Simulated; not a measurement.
# KSn: the cost of one run

Computed with an electronic-structure code (DFT PBE, scalar-relativistic, plane waves, PAW, unless a step's input says otherwise).

## 1. The structure to begin with

The structure is trigonal, space group R-3m (No. 166). The conventional cell has a = 3.527 Å, b = 3.527 Å, c = 16.849 Å, α = 90.00°, β = 90.00°, γ = 120.00°. K (site symmetry -3m) is surrounded by 6 Sn at 3.47 Å and 6 K at 3.53 Å. Around Sn (site symmetry -3m) lie 6 K at 3.47 Å and 6 Sn at 3.53 Å.

Structure file:

```
CELL_PARAMETERS angstrom
1.76327 1.01803 5.61635
-1.76327 1.01803 5.61635
0.00000 -2.03605 5.61635
ATOMIC_POSITIONS crystal
K 0.00000 0.00000 0.00000
Sn 0.50000 0.50000 0.50000
```

(A quick probe on a coarse mesh, which set the mesh and smearing, is not shown.)

## 3. Full relaxation

input.yaml reads:

```yaml
crystal:
  lattice:
    - [1.7632734608, 1.0180264072, 5.6163525046]
    - [-1.7632734608, 1.0180264072, 5.6163525046]
    - [0.0, -2.0360528144, 5.6163525046]
  atoms:
    - { symbol: K, position: [0.0, 0.0, 0.0] }
    - { symbol: Sn, position: [0.5, 0.5, 0.5] }
basis:
  ecutwfc: 420
kpoints:
  mp_grid: { grid: [18, 18, 18] }
hamiltonian:
  xc: pbe
scf:
  occupations: { method: gaussian, width: 0.1 }
output:
  forces: true
  stress: true
  eigenvalues: true
relax:
  adjacent_minimum: "off"
  f_tol: 0.01
  max_steps: 80
  cell: { stress_tol: 0.05 }
```

Started as:

```
dft run input.yaml --threads 1 --pin off --max-ram 2560MiB --backend cpu --events-out ev --progress --plain --runs-dir out
```

Q: Estimate wall time and peak memory on 1 thread of Intel Xeon Platinum 8488C (Sapphire Rapids), shared host.

About 2 min, with a peak of 0.82 GiB.
